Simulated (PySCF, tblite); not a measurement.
# C₅H₁₀B₂Cl₂: geometry, infrared bands and NMR shifts

What infrared bands and NMR shifts should C₅H₁₀B₂Cl₂ (`BC[C@@H]1[C@H](B)[C@H]1C(Cl)Cl`) show?

Programs: tblite 0.8.0 and PySCF 2.14.0, with density-fitted response routines of our own. Each step states its level of theory. These are calculated values for one molecule in the gas phase, unless marked as measured. Atoms are numbered from 0 throughout.

### Step 1. The molecule as given

19 atoms, charge 0, multiplicity 1; geometry from: force field or distance geometry start.

Bonds of the start (Å): B0–C1 1.61, C1–C2 1.53, C2–C3 1.55, C3–B4 1.59, C3–C5 1.54, C5–C6 1.53, C6–Cl7 1.77, C6–Cl8 1.78, C5–C2 1.54, B0–H9 1.17, B0–H10 1.18, C1–H11 1.10, C1–H12 1.12, C2–H13 1.11, C3–H14 1.10, B4–H15 1.18, B4–H16 1.19, C5–H17 1.11, C6–H18 1.11.

### Step 2. Relaxing the molecule with GFN2-xTB

What the job is given:

```
{"job": {"kind": "relax", "xc": "GFN2-xTB", "basis": "xTB"}, "charge": 0, "multiplicity": 1}
B      1.208000    -0.127400     2.522000
C     -0.118100    -0.229800     1.620000
C      0.258500    -0.589800     0.180900
C      0.569400     0.543000    -0.830800
B      0.500300     2.062400    -0.351300
C     -0.801100    -0.155500    -0.851900
C     -1.007600    -1.133900    -2.008400
Cl    -1.621600    -0.250300    -3.416300
Cl    -2.197100    -2.368800    -1.521300
H      2.268000    -0.254200     2.047400
H      1.101800     0.106800     3.675200
H     -0.690500     0.709400     1.716600
H     -0.749900    -1.047600     2.050900
H      0.749900    -1.561400    -0.027400
H      1.243300     0.264900    -1.655900
H      1.133500     2.433200     0.579100
H     -0.118900     2.847300    -0.988200
H     -1.669000     0.412000    -0.458800
H     -0.068700    -1.650900    -2.289300
```

The run is started by

```
$ OMP_NUM_THREADS=1 python probes_run.py task.json out
```

The driver reads the jobs from task.json and runs them one after another.

What it wrote:

```text
step      E/eV     max force
  0    -743.26861    1.877
  1    -743.42785    1.067
  2    -743.53327    0.670
  3    -743.56987    0.410
  4    -743.58038    0.329
  5    -743.58754    0.259
  6    -743.59544    0.232
  7    -743.60134    0.227
  8    -743.60537    0.162
  9    -743.60799    0.103
 10    -743.61011    0.141
 11    -743.61233    0.183
 12    -743.61453    0.144
 13    -743.61622    0.107
 14    -743.61735    0.084
 15    -743.61817    0.073
 16    -743.61883    0.061
 17    -743.61934    0.053
 18    -743.61973    0.052
 19    -743.62006    0.046
 20    -743.62037    0.052
 21    -743.62071    0.060
 22    -743.62113    0.050
 23    -743.62166    0.069
 24    -743.62225    0.064
 25    -743.62279    0.054
 26    -743.62324    0.049
 27    -743.62365    0.052
 28    -743.62402    0.052
 29    -743.62428    0.036
 30    -743.62443    0.025
 31    -743.62454    0.036
 32    -743.62466    0.038
 33    -743.62476    0.026
 34    -743.62483    0.019
 35    -743.62489    0.021
 36    -743.62497    0.036
 37    -743.62509    0.044
 38    -743.62527    0.036
 39    -743.62546    0.035
 40    -743.62566    0.036
 41    -743.62587    0.040
 42    -743.62615    0.050
 43    -743.62650    0.046
 44    -743.62696    0.056
 45    -743.62756    0.067
 46    -743.62843    0.085
 47    -743.62971    0.112
 48    -743.63151    0.138
 49    -743.63393    0.168
 50    -743.63459    0.198
 51    -743.63544    0.391
 52    -743.63989    0.109
 53    -743.64188    0.140
 54    -743.64566    0.350
 55    -743.64885    0.219
 56    -743.65500    0.187
 57    -743.66125    0.170
 58    -743.65986    0.538
 59    -743.67142    0.121
 60    -743.67525    0.123
 61    -743.67630    0.487
 62    -743.68291    0.120
 63    -743.68567    0.112
 64    -743.69337    0.269
 65    -743.69669    0.140
 66    -743.70029    0.135
 67    -743.70826    0.324
 68    -743.71390    0.169
 69    -743.71784    0.145
 70    -743.72252    0.311
 71    -743.72747    0.123
 72    -743.73092    0.188
 73    -743.73710    0.212
 74    -743.74140    0.211
 75    -743.74730    0.159
 76    -743.75180    0.181
 77    -743.75542    0.149
 78    -743.75787    0.179
 79    -743.76055    0.184
 80    -743.76326    0.124
 81    -743.76452    0.081
 82    -743.76540    0.066
 83    -743.76599    0.059
 84    -743.76660    0.074
 85    -743.76728    0.084
 86    -743.76801    0.094
 87    -743.76872    0.070
 88    -743.76915    0.061
 89    -743.76935    0.052
 90    -743.76968    0.053
 91    -743.77001    0.041
 92    -743.77033    0.036
 93    -743.77056    0.031
 94    -743.77073    0.024
 95    -743.77086    0.027
 96    -743.77100    0.033
 97    -743.77117    0.030
 98    -743.77136    0.032
 99    -743.77153    0.037
100    -743.77170    0.042
101    -743.77189    0.041
102    -743.77213    0.036
103    -743.77242    0.035
104    -743.77268    0.031
105    -743.77287    0.023
106    -743.77299    0.022
107    -743.77307    0.020
108    -743.77314    0.020
109    -743.77321    0.019
110    -743.77326    0.017
111    -743.77331    0.018
112    -743.77336    0.016
113    -743.77340    0.016
114    -743.77344    0.014
115    -743.77349    0.016
116    -743.77355    0.024
117    -743.77364    0.032
118    -743.77378    0.034
119    -743.77395    0.034
120    -743.77414    0.031
121    -743.77431    0.030
122    -743.77443    0.023
123    -743.77457    0.026
124    -743.77471    0.029
125    -743.77489    0.029
126    -743.77499    0.030
127    -743.77513    0.029
128    -743.77525    0.032
129    -743.77539    0.035
130    -743.77555    0.038
131    -743.77574    0.040
132    -743.77592    0.027
133    -743.77603    0.043
134    -743.77618    0.027
135    -743.77629    0.025
136    -743.77644    0.023
137    -743.77653    0.022
138    -743.77666    0.023
139    -743.77673    0.018
140    -743.77678    0.013
141    -743.77681    0.012
142    -743.77683    0.011
143    -743.77686    0.010
144    -743.77689    0.014
145    -743.77693    0.018
146    -743.77699    0.017
147    -743.77703    0.015
148    -743.77708    0.019
149    -743.77713    0.020
150    -743.77721    0.022
151    -743.77730    0.023
152    -743.77739    0.027
153    -743.77744    0.024
154    -743.77747    0.034
155    -743.77752    0.014
156    -743.77754    0.009
```

Relaxation path: (not every step is listed)

```tsv
step	energy from step 0 (eV)	largest force (eV/Å)
0	0.0000	1.8769
1	-0.1592	1.0673
2	-0.2647	0.6695
3	-0.3013	0.4096
4	-0.3118	0.3293
5	-0.3189	0.2585
6	-0.3268	0.2323
7	-0.3327	0.2275
8	-0.3368	0.1621
22	-0.3525	0.0500
36	-0.3564	0.0357
50	-0.3660	0.1978
64	-0.4248	0.2692
78	-0.4893	0.1792
92	-0.5017	0.0356
106	-0.5044	0.0219
120	-0.5055	0.0311
134	-0.5076	0.0273
148	-0.5085	0.0190
151	-0.5087	0.0234
152	-0.5088	0.0269
153	-0.5088	0.0244
154	-0.5089	0.0336
155	-0.5089	0.0143
156	-0.5089	0.0088
```

Distances of close pairs at the start and the end, largest changes first:

```tsv
bond	before (Å)	after (Å)	change (Å)
C2–C5	1.542	1.487	-0.055
C3–B4	1.595	1.540	-0.055
B0–C1	1.607	1.569	-0.038
C5–C6	1.529	1.492	-0.037
C5–H17	1.109	1.083	-0.026
C1–H12	1.120	1.095	-0.024
C2–H13	1.109	1.085	-0.024
C2–C3	1.550	1.527	-0.023
```

The final coordinates are the input of the step that follows.

### Step 3. Infrared spectrum with GFN2-xTB

What the job is given:

```
{"job": {"kind": "ir", "xc": "GFN2-xTB", "basis": "xTB"}, "charge": 0, "multiplicity": 1}
B      1.271760    -0.028361     2.512243
C     -0.003483    -0.328985     1.648328
C      0.218410    -0.573522     0.173646
C      0.502846     0.562162    -0.806511
B      0.531464     2.045601    -0.395676
C     -0.818656    -0.210270    -0.827719
C     -1.089504    -1.109989    -1.986791
Cl    -1.746809    -0.188591    -3.368658
Cl    -2.267847    -2.372335    -1.528307
H      2.315711     0.130670     2.013213
H      1.163185     0.043304     3.673531
H     -0.683837     0.518202     1.774257
H     -0.551190    -1.185163     2.056703
H      0.774863    -1.483531    -0.024324
H      1.179767     0.261303    -1.600304
H     -0.244947     2.476456     0.364731
H      1.328197     2.757919    -0.868056
H     -1.695516     0.318826    -0.476445
H     -0.194218    -1.624446    -2.341324
```

What it wrote:

```text
mode    cm-1     km/mol
  1      35.8      0.85
  2      49.6      0.14
  3      86.9      0.31
  4     119.5      1.52
  5     139.1      3.72
  6     178.2      1.29
  7     207.9      0.51
  8     214.1      2.85
  9     260.9      2.77
 10     288.5      3.11
 11     347.8      1.55
 12     367.3      0.61
 13     403.6      4.25
 14     475.3      1.03
 15     596.0      0.27
 16     668.5      0.68
 17     714.5      0.81
 18     775.1     18.72
 19     793.0      6.75
 20     815.9    105.30
 21     863.5     47.80
 22     872.0    156.66
 23     940.3     20.86
 24     964.0     11.64
 25     973.4     16.60
 26    1012.3     28.60
 27    1069.0     58.89
 28    1080.1      0.15
 29    1100.8      6.75
 30    1122.1     11.48
 31    1136.9      5.14
 32    1153.3     48.74
 33    1192.1     35.30
 34    1193.8     22.57
 35    1210.3     66.94
 36    1238.6     29.71
 37    1266.9     35.42
 38    1294.1     15.44
 39    1332.9     42.31
 40    1423.3     24.39
 41    1446.5     29.34
 42    2645.2     97.55
 43    2650.5    101.51
 44    2678.4    109.46
 45    2687.2    129.41
 46    2936.2     20.81
 47    2941.9      0.10
 48    2967.3     15.48
 49    3021.6     14.23
 50    3031.5     50.39
 51    3060.6     17.02
```

The strongest bands and the atoms that carry them (share of the mass-weighted mode):

```tsv
cm⁻¹	km/mol	atoms
816	105.3	H15 28 %, H16 25 %, B4 21 %
872	156.7	H9 20 %, B0 18 %, H10 15 %
1069	58.9	C3 21 %, C5 13 %, H14 11 %
1210	66.9	H16 35 %, H15 27 %, B4 19 %
2645	97.5	H15 63 %, H16 31 %
2650	101.5	H10 54 %, H9 41 %
2678	109.5	H16 60 %, H15 28 %, B4 11 %
2687	129.4	H9 51 %, H10 37 %, B0 11 %
```

### Step 4. Nuclear shieldings: PBE0/pcSseg-1

Settings changed since step 3:

```diff
@@ -1,2 +1,2 @@
-{"job": {"kind": "ir", "xc": "GFN2-xTB", "basis": "xTB"}, "charge": 0, "multiplicity": 1}
+{"job": {"kind": "nmr", "xc": "PBE0", "basis": "pcSseg-1"}, "charge": 0, "multiplicity": 1}
 B      1.271760    -0.028361     2.512243
```

With the program's defaults for keys left out, this is: GIAO PBE0/pcSseg-1 NMR shielding, non-relativistic, gas phase.

What it wrote:

```text
coarse grid: 17056 points
cycle   1  E = -1165.7764401140  dE =  1.010e+00  |g| = 4.762e-01  |ddm| = 3.884e+00
cycle   2  E = -1165.7294086950  dE =  4.703e-02  |g| = 6.799e-01  |ddm| = 1.120e+00
cycle   3  E = -1165.8372661116  dE = -1.079e-01  |g| = 8.173e-02  |ddm| = 7.090e-01
cycle   4  E = -1165.8386438613  dE = -1.378e-03  |g| = 3.721e-02  |ddm| = 1.122e-01
cycle   5  E = -1165.8389779549  dE = -3.341e-04  |g| = 8.351e-03  |ddm| = 4.780e-02
cycle   6  E = -1165.8389950083  dE = -1.705e-05  |g| = 2.300e-03  |ddm| = 1.224e-02
cycle   7  E = -1165.8389960552  dE = -1.047e-06  |g| = 7.389e-04  |ddm| = 2.707e-03
final grid: 155672 points
cycle   8  E = -1165.8891474570  dE = -7.499e-05  |g| = 8.481e-03  |ddm| = 4.334e-02
cycle   9  E = -1165.8891412582  dE =  6.199e-06  |g| = 9.541e-03  |ddm| = 1.800e-02
cycle  10  E = -1165.8891648131  dE = -2.355e-05  |g| = 1.688e-03  |ddm| = 1.132e-02
cycle  11  E = -1165.8891654393  dE = -6.262e-07  |g| = 4.315e-04  |ddm| = 2.384e-03
cycle  12  E = -1165.8891654828  dE = -4.350e-08  |g| = 1.011e-04  |ddm| = 4.922e-04
cycle  13  E = -1165.8891654850  dE = -2.267e-09  |g| = 3.470e-05  |ddm| = 1.231e-04
cycle  14  E = -1165.8891654853  dE = -2.865e-10  |g| = 7.531e-06  |ddm| = 3.703e-05
converged SCF energy = -1165.8891654853

GIAO shielding tensors (ppm)
atom      isotropic    diamagn.    paramagn.     s11        s22        s33       span
  0 B        7.227     191.231    -184.004    -71.380    -33.478    126.540    197.920
  1 C      148.161     247.680     -99.518    117.595    161.180    165.708     48.113
  2 C      144.290     250.307    -106.017    114.293    148.456    170.121     55.827
  3 C      150.830     253.931    -103.100     96.703    160.342    195.447     98.744
  4 B       14.141     192.798    -178.657    -64.407    -24.173    131.001    195.408
  5 C      133.650     252.008    -118.357    102.010    129.174    169.766     67.756
  6 C       95.764     241.958    -146.194     58.407    111.594    117.292     58.885
  7 Cl     648.539    1144.632    -496.093    343.886    586.804   1014.926    671.040
  8 Cl     646.377    1145.099    -498.722    336.123    586.975   1016.033    679.911
  9 H       23.759      29.107      -5.348     14.195     27.416     29.664     15.469
 10 H       23.729      28.558      -4.829     16.337     27.136     27.714     11.377
 11 H       30.066      30.498      -0.431     23.778     30.023     36.398     12.619
 12 H       29.094      28.960       0.134     23.615     28.205     35.464     11.849
 13 H       29.601      32.847      -3.246     25.163     28.642     34.997      9.834
 14 H       29.990      33.020      -3.030     25.106     28.231     36.633     11.527
 15 H       24.507      30.603      -6.096     15.360     27.952     30.209     14.849
 16 H       23.804      29.726      -5.923     16.960     27.084     27.366     10.406
 17 H       29.380      32.103      -2.723     24.079     30.010     34.050      9.971
 18 H       26.628      28.214      -1.586     25.015     25.517     29.352      4.337
```

Run time: 85 s. Hardware: 1 thread of Arm Neoverse N1, shared host; peak memory 1 GiB.

The references, computed at this level on geometries of the same kind, shield at (ppm): 1H TMS 31.72, 13C TMS 186.9, 11B BF3·OEt2 100.1, 35Cl HCl 950. Their shielding less the atom's gives the shift. The references are single molecules in the gas phase. Atoms listed in one row are averaged.

```tsv
atoms	environment	σ (ppm)	δ (ppm)	δ scaled to CDCl3
C6	sp3 CH bonded to 2 Cl	95.8	91.2	87.1
C5	three-membered-ring carbon	133.7	53.3	50.1
C2	three-membered-ring carbon	144.3	42.6	39.7
C1	sp3 CH2 bonded to B	148.2	38.8	35.9
C3	three-membered-ring carbon	150.8	36.1	33.3
H9, H10	hydrogen on a boron bonded to C	23.74	7.97	–
H15, H16	hydrogen on a boron bonded to C	24.16	7.56	–
H18	hydrogen on an sp3 CH bonded to 2 Cl	26.63	5.09	4.90
H12	hydrogen on an sp3 CH2 bonded to B	29.09	2.62	2.58
H17	hydrogen on a three-membered-ring carbon	29.38	2.34	2.31
H13	hydrogen on a three-membered-ring carbon	29.60	2.12	2.10
H14	hydrogen on a three-membered-ring carbon	29.99	1.73	1.73
H11	hydrogen on an sp3 CH2 bonded to B	30.07	1.65	1.66
B0	boron bonded to C, 2 H	7.2	92.8	–
B4	boron bonded to C, 2 H	14.1	85.9	–
Cl8	chlorine bonded to C	646	303	–
Cl7	chlorine bonded to C	649	301	–
```

The scaled column applies a straight-line fit of computed shieldings to shifts measured in CDCl3, with any fitted terms for Cl, Br or S neighbours (root-mean-square error 0.16 ppm for H, 1.9 ppm for C).

Charges from the same density, by scheme (e):

```tsv
atoms	Mulliken	IAO	Hirshfeld	ESP fit
B0	0.19	0.08	0.17	0.49
C1	-0.35	-0.41	-0.13	-0.29
C2	-0.17	-0.08	-0.02	-0.06
C3	-0.33	-0.28	-0.11	-0.23
B4	0.22	0.04	0.15	0.31
C5	-0.13	-0.12	-0.05	-0.01
C6	-0.18	-0.08	0.04	-0.50
Cl7	-0.06	-0.08	-0.06	-0.02
Cl8	-0.06	-0.08	-0.06	-0.03
```

Mayer bond orders: B0–C1 1.00, C1–C2 1.02, C2–C3 0.88, C3–B4 1.03, C3–C5 0.84, C5–C6 0.95, C6–Cl7 1.02, C6–Cl8 1.02, C5–C2 0.91.

Ring of atoms C2, C3, C5: NICS(0) -40.9, NICS(1) -6.8, NICS(1)zz -19.5 ppm (means of both faces; NICS(1) differs between them: -7.8 and -5.8).

In rings of three or four atoms NICS is ruled by the nearby σ bonds, so it says little on aromaticity.

### Step 5. Summary of results

| quantity | value |
| --- | --- |
| strongest single infrared mode (GFN2-xTB) | 872 cm⁻¹, 157 km/mol |
| zero-point energy (GFN2-xTB) | 85.8 kcal/mol |
| 13C shifts against TMS (PBE0/pcSseg-1) | 91.2, 53.3, 42.6, 38.8, 36.1 ppm |
| 1H shifts against TMS (PBE0/pcSseg-1, means over atoms taken as alike) | 7.97, 7.56, 5.09, 2.62, 2.34, 2.12, 1.73, 1.65 ppm |
| 11B shifts against BF3·OEt2 (PBE0/pcSseg-1) | 92.8, 85.9 ppm |
| 35Cl shifts against HCl (PBE0/pcSseg-1) | 303, 301 ppm |

Relaxing lowered the energy by 0.509 eV in 156 steps; the close pair that moved most is C2–C5, from 1.542 to 1.487 Å. All 51 modes are real, so the xTB geometry is a minimum. The strongest single mode, at 872 cm⁻¹, has its largest shares on H9, B0 and H10 (the list is cut at 3 atoms). GFN2-xTB is a fitted tight-binding method: band positions and strengths are rough. Its intensities can rank the bands wrongly. C6 stands next to heavy halogen, whose spin-orbit shielding this run leaves out, so the computed shift lies too far downfield, most of all for carbon beside Br or I.
